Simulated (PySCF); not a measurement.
# C₃H₅NOSi: core binding energies at several levels of theory, part 3 of 4

PySCF 2.14.0. Atoms count from 0. The steps go on from the part before.

## 6. X-ray photoelectron lines: HF, X2C

What the job is given:

```
{"job": {"kind": "xps", "xc": "HF"}, "charge": 0, "multiplicity": 1}
N     -2.598709     0.343292     0.432469
C     -1.754407     0.137042    -0.609574
O     -2.105851     0.069796    -1.767011
C     -0.349613     0.003657    -0.212320
C      0.828684    -0.114144     0.077946
Si     2.612917    -0.281808     0.476158
H     -3.588009     0.425199     0.235412
H     -2.272291     0.366752     1.387470
H      3.114693    -1.580634    -0.055792
H      2.794866    -0.242976     1.956066
H      3.358318     0.847055    -0.149966
```

With the program's defaults for keys left out, this is: delta-SCF UKS HF, pcX-2 on the ionised atom, pcseg-1 elsewhere, spin-free X2C.

The log of the run:

```text
ground state, core basis on atom 0 (N), 144 functions
  cycle   1  E = -535.16655110  |g| = 7.98e-01
  cycle   2  E = -535.25724264  |g| = 6.37e-01
  cycle   3  E = -535.33282537  |g| = 8.64e-02
  cycle   4  E = -535.33577291  |g| = 3.08e-02
  cycle   5  E = -535.33612162  |g| = 1.25e-02
  cycle   6  E = -535.33619554  |g| = 5.51e-03
  cycle   7  E = -535.33621753  |g| = 2.49e-03
  cycle   8  E = -535.33622131  |g| = 6.46e-04
  cycle   9  E = -535.33622157  |g| = 1.98e-04
  E(ground) = -535.33622157 Eh
hole in N 1s of atom 0
  cycle   1  E = -519.72350506  |g| = 1.84e+00
  cycle   2  E = -520.13940651  |g| = 1.00e+00
  cycle   3  E = -520.40131334  |g| = 1.49e-01
  cycle   4  E = -520.40783767  |g| = 7.57e-02
  cycle   5  E = -520.41005428  |g| = 1.68e-02
  cycle   6  E = -520.41041579  |g| = 8.49e-03
  cycle   7  E = -520.41050679  |g| = 4.49e-03
  cycle   8  E = -520.41052987  |g| = 1.85e-03
  cycle   9  E = -520.41053810  |g| = 1.34e-03
  cycle  10  E = -520.41054345  |g| = 1.24e-03
  cycle  11  E = -520.41055091  |g| = 1.19e-03
  cycle  12  E = -520.41056652  |g| = 1.11e-03
  cycle  13  E = -520.41058523  |g| = 1.07e-03
  cycle  14  E = -520.41059278  |g| = 1.06e-03
  cycle  15  E = -520.41059376  |g| = 1.06e-03
  cycle  16  E = -520.41059368  |g| = 1.06e-03
  cycle  17  E = -520.41057972  |g| = 1.03e-03
  cycle  18  E = -520.41054529  |g| = 9.41e-04
  cycle  19  E = -520.41050905  |g| = 7.99e-04
  cycle  20  E = -520.41045996  |g| = 8.41e-04
  cycle  21  E = -520.41045532  |g| = 6.63e-04
  cycle  22  E = -520.41043156  |g| = 4.69e-04
  cycle  23  E = -520.41041547  |g| = 7.80e-04
  cycle  24  E = -520.41039438  |g| = 1.31e-03
  cycle  25  E = -520.41042082  |g| = 4.60e-04
  cycle  26  E = -520.41041813  |g| = 6.96e-04
  cycle  27  E = -520.41042211  |g| = 6.79e-04
  cycle  28  E = -520.41042436  |g| = 5.67e-04
  cycle  29  E = -520.41042443  |g| = 5.35e-04
  cycle  30  E = -520.41042294  |g| = 5.63e-04
  cycle  31  E = -520.41042701  |g| = 5.03e-04
  cycle  32  E = -520.41042070  |g| = 5.17e-04
  cycle  33  E = -520.41041833  |g| = 5.45e-04
  cycle  34  E = -520.41042294  |g| = 4.82e-04
  E(ion) = -520.41042294 Eh   <S^2> = 0.8171   hole on atom = 1.000   binding energy = 406.152 eV
ground state, core basis on atom 1 (C), 144 functions
  cycle   1  E = -535.33264765  |g| = 3.79e-02
  cycle   2  E = -535.33285621  |g| = 1.26e-02
  cycle   3  E = -535.33288335  |g| = 6.32e-03
  cycle   4  E = -535.33289287  |g| = 1.46e-03
  cycle   5  E = -535.33289344  |g| = 3.71e-04
  E(ground) = -535.33289344 Eh
hole in C 1s of atom 1
  cycle   1  E = -523.93883514  |g| = 1.49e+00
  cycle   2  E = -524.16960115  |g| = 9.41e-01
  cycle   3  E = -524.44654598  |g| = 2.29e-01
  cycle   4  E = -524.46602204  |g| = 7.60e-02
  cycle   5  E = -524.46882646  |g| = 2.42e-02
  cycle   6  E = -524.46992267  |g| = 2.09e-02
  cycle   7  E = -524.47103991  |g| = 1.97e-02
  cycle   8  E = -524.47160010  |g| = 2.04e-02
  cycle   9  E = -524.46961466  |g| = 1.75e-02
  cycle  10  E = -524.46783388  |g| = 1.06e-02
  cycle  11  E = -524.46783039  |g| = 6.12e-03
  cycle  12  E = -524.46792146  |g| = 4.18e-03
  cycle  13  E = -524.46797659  |g| = 3.05e-03
  cycle  14  E = -524.46802639  |g| = 2.61e-03
  cycle  15  E = -524.46805965  |g| = 2.30e-03
  cycle  16  E = -524.46809722  |g| = 2.17e-03
  cycle  17  E = -524.46814332  |g| = 2.07e-03
  cycle  18  E = -524.46826699  |g| = 1.79e-03
  cycle  19  E = -524.46839727  |g| = 1.41e-03
  cycle  20  E = -524.46844580  |g| = 1.07e-03
  cycle  21  E = -524.46847610  |g| = 6.79e-04
  cycle  22  E = -524.46848462  |g| = 3.45e-04
  E(ion) = -524.46848462 Eh   <S^2> = 0.9059   hole on atom = 1.000   binding energy = 295.636 eV
ground state, core basis on atom 2 (O), 144 functions
  cycle   1  E = -535.35361211  |g| = 3.58e-02
  cycle   2  E = -535.35369365  |g| = 1.44e-02
  cycle   3  E = -535.35372186  |g| = 7.03e-03
  cycle   4  E = -535.35373066  |g| = 6.34e-04
  cycle   5  E = -535.35373079  |g| = 3.70e-04
  E(ground) = -535.35373079 Eh
hole in O 1s of atom 2
  cycle   1  E = -514.80019040  |g| = 2.20e+00
  cycle   2  E = -515.31780517  |g| = 1.20e+00
  cycle   3  E = -515.63003976  |g| = 1.13e-01
  cycle   4  E = -515.63478936  |g| = 3.45e-02
  cycle   5  E = -515.63544546  |g| = 1.61e-02
  cycle   6  E = -515.63570889  |g| = 7.02e-03
  cycle   7  E = -515.63575470  |g| = 3.12e-03
  cycle   8  E = -515.63576752  |g| = 1.72e-03
  cycle   9  E = -515.63577369  |g| = 1.06e-03
  cycle  10  E = -515.63577794  |g| = 7.39e-04
  cycle  11  E = -515.63578114  |g| = 4.86e-04
  E(ion) = -515.63578114 Eh   <S^2> = 0.7704   hole on atom = 1.000   binding energy = 536.553 eV
ground state, core basis on atom 3 (C), 144 functions
  cycle   1  E = -535.32941653  |g| = 4.85e-02
  cycle   2  E = -535.32966709  |g| = 2.95e-02
  cycle   3  E = -535.32982220  |g| = 6.55e-03
  cycle   4  E = -535.32983156  |g| = 1.25e-03
  cycle   5  E = -535.32983200  |g| = 4.76e-04
  E(ground) = -535.32983200 Eh
hole in C 1s of atom 3
  cycle   1  E = -524.06159974  |g| = 1.50e+00
  cycle   2  E = -524.26335364  |g| = 1.02e+00
  cycle   3  E = -524.60966159  |g| = 2.35e-01
  cycle   4  E = -524.63272092  |g| = 6.49e-02
  cycle   5  E = -524.63547700  |g| = 2.92e-02
  cycle   6  E = -524.63709927  |g| = 2.63e-02
  cycle   7  E = -524.63944526  |g| = 2.41e-02
  cycle   8  E = -524.64433674  |g| = 2.02e-02
  cycle   9  E = -524.64802884  |g| = 1.50e-02
  cycle  10  E = -524.64774997  |g| = 1.11e-02
  cycle  11  E = -524.64829343  |g| = 3.51e-03
  cycle  12  E = -524.64834005  |g| = 2.80e-03
  cycle  13  E = -524.64836915  |g| = 2.84e-03
  cycle  14  E = -524.64845457  |g| = 1.55e-03
  cycle  15  E = -524.64848142  |g| = 8.66e-04
  cycle  16  E = -524.64848796  |g| = 4.98e-04
  E(ion) = -524.64848796 Eh   <S^2> = 1.2644   hole on atom = 1.000   binding energy = 290.654 eV
ground state, core basis on atom 4 (C), 144 functions
  cycle   1  E = -535.32918458  |g| = 3.03e-02
  cycle   2  E = -535.32927331  |g| = 1.47e-02
  cycle   3  E = -535.32931740  |g| = 6.23e-03
  cycle   4  E = -535.32932646  |g| = 4.84e-04
  E(ground) = -535.32932646 Eh
hole in C 1s of atom 4
  cycle   1  E = -524.07541591  |g| = 1.49e+00
  cycle   2  E = -524.28732365  |g| = 1.00e+00
  cycle   3  E = -524.62511316  |g| = 2.28e-01
  cycle   4  E = -524.64720837  |g| = 6.00e-02
  cycle   5  E = -524.64975828  |g| = 2.89e-02
  cycle   6  E = -524.65118462  |g| = 2.60e-02
  cycle   7  E = -524.65356344  |g| = 2.41e-02
  cycle   8  E = -524.65764022  |g| = 2.12e-02
  cycle   9  E = -524.66273046  |g| = 1.74e-02
  cycle  10  E = -524.66248174  |g| = 9.73e-03
  cycle  11  E = -524.66296768  |g| = 3.55e-03
  cycle  12  E = -524.66296176  |g| = 4.34e-03
  cycle  13  E = -524.66306389  |g| = 3.12e-03
  cycle  14  E = -524.66318415  |g| = 2.65e-03
  cycle  15  E = -524.66333093  |g| = 2.35e-03
  cycle  16  E = -524.66338061  |g| = 1.70e-03
  cycle  17  E = -524.66338647  |g| = 8.38e-04
  cycle  18  E = -524.66339358  |g| = 5.28e-04
  cycle  19  E = -524.66339429  |g| = 1.94e-04
  E(ion) = -524.66339429 Eh   <S^2> = 1.3089   hole on atom = 1.000   binding energy = 290.235 eV
ground state, core basis on atom 5 (Si), 155 functions
  cycle   1  E = -535.39102511  |g| = 7.30e-02
  cycle   2  E = -535.39122782  |g| = 8.37e-03
  cycle   3  E = -535.39124120  |g| = 4.10e-03
  cycle   4  E = -535.39124534  |g| = 1.39e-03
  cycle   5  E = -535.39124597  |g| = 4.30e-04
  E(ground) = -535.39124597 Eh
hole in Si 1s of atom 5
  cycle   1  E = -466.42072389  |g| = 4.31e+00
  cycle   2  E = -467.36052251  |g| = 1.00e+00
  cycle   3  E = -467.45710603  |g| = 1.39e-01
  cycle   4  E = -467.46218516  |g| = 8.31e-02
  cycle   5  E = -467.46553712  |g| = 8.71e-03
  cycle   6  E = -467.46559088  |g| = 4.15e-03
  cycle   7  E = -467.46561098  |g| = 2.34e-03
  cycle   8  E = -467.46562129  |g| = 1.48e-03
  cycle   9  E = -467.46562859  |g| = 9.12e-04
  cycle  10  E = -467.46563247  |g| = 7.66e-04
  cycle  11  E = -467.46563500  |g| = 7.43e-04
  cycle  12  E = -467.46563805  |g| = 7.28e-04
  cycle  13  E = -467.46565208  |g| = 6.66e-04
  cycle  14  E = -467.46568155  |g| = 5.47e-04
  cycle  15  E = -467.46569375  |g| = 4.48e-04
  E(ion) = -467.46569375 Eh   <S^2> = 0.7646   hole on atom = 1.000   binding energy = 1848.348 eV
hole in Si 2p of atom 5
  cycle   1  E = -531.13277431  |g| = 1.20e+00
  cycle   2  E = -531.41084605  |g| = 4.09e-01
  cycle   3  E = -531.44423352  |g| = 9.20e-02
  cycle   4  E = -531.44776562  |g| = 3.73e-02
  cycle   5  E = -531.44849466  |g| = 7.60e-03
  cycle   6  E = -531.44855597  |g| = 4.50e-03
  cycle   7  E = -531.44859122  |g| = 2.73e-03
  cycle   8  E = -531.44860978  |g| = 1.86e-03
  cycle   9  E = -531.44862331  |g| = 1.60e-03
  cycle  10  E = -531.44863479  |g| = 1.54e-03
  cycle  11  E = -531.44865108  |g| = 1.50e-03
  cycle  12  E = -531.44869367  |g| = 1.41e-03
  cycle  13  E = -531.44876897  |g| = 1.25e-03
  cycle  14  E = -531.44884037  |g| = 9.99e-04
  cycle  15  E = -531.44887482  |g| = 7.51e-04
  cycle  16  E = -531.44888369  |g| = 6.61e-04
  cycle  17  E = -531.44888447  |g| = 6.54e-04
  cycle  18  E = -531.44889467  |g| = 3.85e-04
  E(ion) = -531.44889467 Eh   <S^2> = 0.8130   hole on atom = 1.002   binding energy = 107.277 eV
  2p3/2 = 107.068 eV   2p1/2 = 107.662 eV
```

It took 47 s on 1 thread of Arm Neoverse V1, shared host; peak memory 0.54 GiB.

Binding energies by hole, beside the orbital energy of the ground state; the difference holds orbital relaxation and, for a density functional, its self-interaction error:

| hole | stands for | environment | ΔSCF (eV; 2p as the shell's mean) | −ε (eV) | ⟨S²⟩ |
| --- | --- | --- | --- | --- | --- |
| N1s on N0 | N0 | amide-type nitrogen | 406.15 | 424.8 | 0.817 |
| C1s on C1 | C1 | amide carbonyl carbon | 295.64 (doubtful) | 310.0 | 0.906 |
| O1s on O2 | O2 | amide-type carbonyl oxygen | 536.55 | 559.3 | 0.770 |
| C1s on C3 | C3 | alkyne carbon | 290.65 (doubtful) | 306.6 | 1.264 |
| C1s on C4 | C4 | alkyne carbon | 290.23 (doubtful) | 306.2 | 1.309 |
| Si1s on Si5 | Si5 | silicon bonded to C, 3 H | 1848.35 | 1876.8 | 0.765 |
| Si2p on Si5 | Si5 | silicon bonded to C, 3 H | 107.27 | 115.9 | 0.813 |

Doubtful: the ion did not converge, its hole moved, or its ⟨S²⟩ is well above 0.75.

With the spin-orbit splitting: Si5 2p3/2 107.07, 2p1/2 107.66 eV. The table gives each 2p level as the mean over the whole 2p shell (two parts 2p3/2, one part 2p1/2), which differs a little from the single hole in the log.

## 7. Core-electron binding energies: SCAN, X2C

Settings changed since step 6:

```diff
@@ -1,2 +1,2 @@
-{"job": {"kind": "xps", "xc": "HF"}, "charge": 0, "multiplicity": 1}
+{"job": {"kind": "xps", "basis": "pcX-1"}, "charge": 0, "multiplicity": 1}
 N     -2.598709     0.343292     0.432469
```

Level: delta-SCF UKS SCAN, pcX-1 on the ionised atom, pcseg-1 elsewhere, spin-free X2C.

The log of the run:

```text
ground state, core basis on atom 0 (N), 123 functions
  cycle   1  E = -537.09510008  |g| = 8.21e-01
  cycle   2  E = -536.10289011  |g| = 2.22e+00
  cycle   3  E = -537.20267703  |g| = 3.84e-01
  cycle   4  E = -537.23243417  |g| = 1.92e-01
  cycle   5  E = -537.23582664  |g| = 1.46e-01
  cycle   6  E = -537.24151343  |g| = 2.37e-02
  cycle   7  E = -537.24165207  |g| = 8.56e-03
  cycle   8  E = -537.24167149  |g| = 1.72e-03
  cycle   9  E = -537.24167201  |g| = 5.56e-04
  cycle  10  E = -537.24167347  |g| = 1.22e-04
  E(ground) = -537.28418221 Eh
hole in N 1s of atom 0
  cycle   1  E = -521.61885007  |g| = 1.86e+00
  cycle   2  E = -519.93168162  |g| = 2.47e+00
  cycle   3  E = -521.94530292  |g| = 8.71e-01
  cycle   4  E = -522.00979373  |g| = 8.28e-01
  cycle   5  E = -522.30057528  |g| = 1.29e-01
  cycle   6  E = -522.30704220  |g| = 6.78e-02
  cycle   7  E = -522.30972734  |g| = 1.06e-02
  cycle   8  E = -522.30967858  |g| = 1.44e-02
  cycle   9  E = -522.30978639  |g| = 3.86e-03
  cycle  10  E = -522.30979476  |g| = 1.09e-03
  cycle  11  E = -522.30979608  |g| = 4.18e-04
  E(ion) = -522.35156093 Eh   <S^2> = 0.7640   hole on atom = 1.000   binding energy = 406.337 eV
ground state, core basis on atom 1 (C), 123 functions
  cycle   1  E = -537.24083106  |g| = 4.39e-02
  cycle   2  E = -537.24018840  |g| = 6.75e-02
  cycle   3  E = -537.24119591  |g| = 7.50e-03
  cycle   4  E = -537.24119230  |g| = 9.20e-03
  cycle   5  E = -537.24120766  |g| = 1.67e-03
  cycle   6  E = -537.24120834  |g| = 1.89e-04
  E(ground) = -537.28518492 Eh
hole in C 1s of atom 1
  cycle   1  E = -525.86424845  |g| = 1.51e+00
  cycle   2  E = -522.90954041  |g| = 2.51e+00
  cycle   3  E = -525.77684093  |g| = 9.61e-01
  cycle   4  E = -526.12960335  |g| = 7.38e-01
  cycle   5  E = -526.36854310  |g| = 3.05e-01
  cycle   6  E = -526.36705851  |g| = 3.06e-01
  cycle   7  E = -526.41173726  |g| = 4.04e-02
  cycle   8  E = -526.41235417  |g| = 2.04e-02
  cycle   9  E = -526.41250845  |g| = 8.69e-03
  cycle  10  E = -526.41256499  |g| = 3.10e-03
  cycle  11  E = -526.41258001  |g| = 1.74e-03
  cycle  12  E = -526.41259251  |g| = 1.17e-03
  cycle  13  E = -526.41259959  |g| = 7.62e-04
  cycle  14  E = -526.41260239  |g| = 4.50e-04
  E(ion) = -526.45543240 Eh   <S^2> = 0.7769   hole on atom = 1.000   binding energy = 294.693 eV
ground state, core basis on atom 2 (O), 123 functions
  cycle   1  E = -537.24320308  |g| = 3.80e-02
  cycle   2  E = -537.24280904  |g| = 5.35e-02
  cycle   3  E = -537.24330904  |g| = 2.33e-02
  cycle   4  E = -537.24340749  |g| = 8.87e-03
  cycle   5  E = -537.24342749  |g| = 3.31e-03
  cycle   6  E = -537.24342819  |g| = 1.04e-03
  cycle   7  E = -537.24342863  |g| = 1.27e-04
  E(ground) = -537.28489060 Eh
hole in O 1s of atom 2
  cycle   1  E = -516.66775706  |g| = 2.22e+00
  cycle   2  E = -515.97025706  |g| = 2.26e+00
  cycle   3  E = -517.21984285  |g| = 7.32e-01
  cycle   4  E = -517.18346948  |g| = 7.33e-01
  cycle   5  E = -517.48215884  |g| = 1.71e-01
  cycle   6  E = -517.49367790  |g| = 9.32e-02
  cycle   7  E = -517.49777432  |g| = 2.29e-02
  cycle   8  E = -517.49807733  |g| = 7.74e-03
  cycle   9  E = -517.49811285  |g| = 2.29e-03
  cycle  10  E = -517.49811649  |g| = 1.04e-03
  cycle  11  E = -517.49811747  |g| = 5.20e-04
  cycle  12  E = -517.49811877  |g| = 2.59e-04
  E(ion) = -517.54208680 Eh   <S^2> = 0.7643   hole on atom = 1.000   binding energy = 537.229 eV
ground state, core basis on atom 3 (C), 123 functions
  cycle   1  E = -537.24210173  |g| = 4.00e-02
  cycle   2  E = -537.23996099  |g| = 9.82e-02
  cycle   3  E = -537.24236287  |g| = 1.57e-02
  cycle   4  E = -537.24242469  |g| = 5.61e-03
  cycle   5  E = -537.24243018  |g| = 3.73e-03
  cycle   6  E = -537.24243347  |g| = 5.35e-04
  cycle   7  E = -537.24243210  |g| = 1.16e-04
  E(ground) = -537.28782241 Eh
hole in C 1s of atom 3
  cycle   1  E = -525.97374597  |g| = 1.51e+00
  cycle   2  E = -523.53335907  |g| = 2.54e+00
  cycle   3  E = -526.37195161  |g| = 5.74e-01
  cycle   4  E = -525.74550356  |g| = 1.30e+00
  cycle   5  E = -526.52075254  |g| = 2.35e-01
  cycle   6  E = -526.54705931  |g| = 1.23e-01
  cycle   7  E = -526.55386129  |g| = 3.95e-02
  cycle   8  E = -526.55488466  |g| = 1.20e-02
  cycle   9  E = -526.55509468  |g| = 9.62e-03
  cycle  10  E = -526.55521767  |g| = 7.88e-03
  cycle  11  E = -526.55531573  |g| = 4.46e-03
  cycle  12  E = -526.55533993  |g| = 1.17e-03
  cycle  13  E = -526.55534226  |g| = 4.20e-04
  E(ion) = -526.59935106 Eh   <S^2> = 0.8498   hole on atom = 1.000   binding energy = 290.848 eV
ground state, core basis on atom 4 (C), 123 functions
  cycle   1  E = -537.24111142  |g| = 6.41e-02
  cycle   2  E = -537.23308468  |g| = 1.84e-01
  cycle   3  E = -537.24203681  |g| = 1.10e-02
  cycle   4  E = -537.24207177  |g| = 3.50e-03
  cycle   5  E = -537.24207511  |g| = 2.10e-03
  cycle   6  E = -537.24207703  |g| = 6.37e-04
  cycle   7  E = -537.24207392  |g| = 1.90e-04
  E(ground) = -537.28711775 Eh
hole in C 1s of atom 4
  cycle   1  E = -525.98408017  |g| = 1.51e+00
  cycle   2  E = -521.19279185  |g| = 2.93e+00
  cycle   3  E = -525.89168449  |g| = 1.19e+00
  cycle   4  E = -526.38536418  |g| = 6.35e-01
  cycle   5  E = -526.45500026  |g| = 4.74e-01
  cycle   6  E = -526.54838285  |g| = 1.92e-01
  cycle   7  E = -526.56501653  |g| = 5.57e-02
  cycle   8  E = -526.56648717  |g| = 3.03e-02
  cycle   9  E = -526.56709325  |g| = 1.06e-02
  cycle  10  E = -526.56726237  |g| = 6.63e-03
  cycle  11  E = -526.56741715  |g| = 2.82e-03
  cycle  12  E = -526.56743725  |g| = 1.06e-03
  cycle  13  E = -526.56743791  |g| = 4.09e-04
  E(ion) = -526.61111817 Eh   <S^2> = 0.8488   hole on atom = 1.000   binding energy = 290.509 eV
ground state, core basis on atom 5 (Si), 135 functions
  cycle   1  E = -537.33703906  |g| = 1.85e-01
  cycle   2  E = -537.33390836  |g| = 1.18e-01
  cycle   3  E = -537.32658311  |g| = 2.00e-01
  cycle   4  E = -537.33756161  |g| = 1.39e-02
  cycle   5  E = -537.33760226  |g| = 5.85e-03
  cycle   6  E = -537.33760988  |g| = 1.15e-03
  cycle   7  E = -537.33761133  |g| = 6.37e-04
  cycle   8  E = -537.33761184  |g| = 3.87e-04
  E(ground) = -537.33998018 Eh
hole in Si 1s of atom 5
  cycle   1  E = -468.38839158  |g| = 4.35e+00
  cycle   2  E = -462.80738085  |g| = 3.22e+00
  cycle   3  E = -438.79210736  |g| = 4.83e+00
  cycle   4  E = -468.73270425  |g| = 1.20e+00
  cycle   5  E = -468.80677196  |g| = 1.20e+00
  cycle   6  E = -469.37301617  |g| = 3.65e-01
  cycle   7  E = -469.41420372  |g| = 2.12e-01
  cycle   8  E = -469.43592235  |g| = 9.42e-02
  cycle   9  E = -469.43971644  |g| = 3.92e-02
  cycle  10  E = -469.44046943  |g| = 9.42e-03
  cycle  11  E = -469.44050852  |g| = 3.10e-03
  cycle  12  E = -469.44051391  |g| = 1.04e-03
  cycle  13  E = -469.44051478  |g| = 2.48e-04
  E(ion) = -469.45200184 Eh   <S^2> = 0.7522   hole on atom = 1.000   binding energy = 1847.326 eV
hole in Si 2p of atom 5
  cycle   1  E = -533.04414855  |g| = 1.23e+00
  cycle   2  E = -528.77051256  |g| = 2.54e+00
  cycle   3  E = -532.42942368  |g| = 1.24e+00
  cycle   4  E = -533.28669359  |g| = 3.92e-01
  cycle   5  E = -533.31965952  |g| = 2.97e-01
  cycle   6  E = -533.35131641  |g| = 1.43e-01
  cycle   7  E = -533.36172237  |g| = 5.17e-02
  cycle   8  E = -533.36281038  |g| = 2.10e-02
  cycle   9  E = -533.36304206  |g| = 4.45e-03
  cycle  10  E = -533.36305259  |g| = 9.78e-04
  cycle  11  E = -533.36305298  |g| = 3.19e-04
  E(ion) = -533.37721295 Eh   <S^2> = 0.7517   hole on atom = 1.002   binding energy = 107.832 eV
  2p3/2 = 107.601 eV   2p1/2 = 108.222 eV
```

Wall time 34 s (1 thread of Arm Neoverse V1, shared host); peak memory 0.51 GiB.

The holes in one table. −ε is the ground-state orbital energy:

| hole | stands for | environment | ΔSCF (eV; 2p as the shell's mean) | −ε (eV) | ⟨S²⟩ |
| --- | --- | --- | --- | --- | --- |
| N1s on N0 | N0 | amide-type nitrogen | 406.34 | 387.0 | 0.764 |
| C1s on C1 | C1 | amide carbonyl carbon | 294.69 | 277.2 | 0.777 |
| O1s on O2 | O2 | amide-type carbonyl oxygen | 537.23 | 515.8 | 0.764 |
| C1s on C3 | C3 | alkyne carbon | 290.85 | 274.3 | 0.850 |
| C1s on C4 | C4 | alkyne carbon | 290.51 | 274.0 | 0.849 |
| Si1s on Si5 | Si5 | silicon bonded to C, 3 H | 1847.33 | 1794.0 | 0.752 |
| Si2p on Si5 | Si5 | silicon bonded to C, 3 H | 107.81 | 96.9 | 0.752 |

With the spin-orbit splitting: Si5 2p3/2 107.60, 2p1/2 108.22 eV. The table gives each 2p level as the mean over the whole 2p shell (two parts 2p3/2, one part 2p1/2), which differs a little from the single hole in the log.

(Part 3 of 4 ends here.)
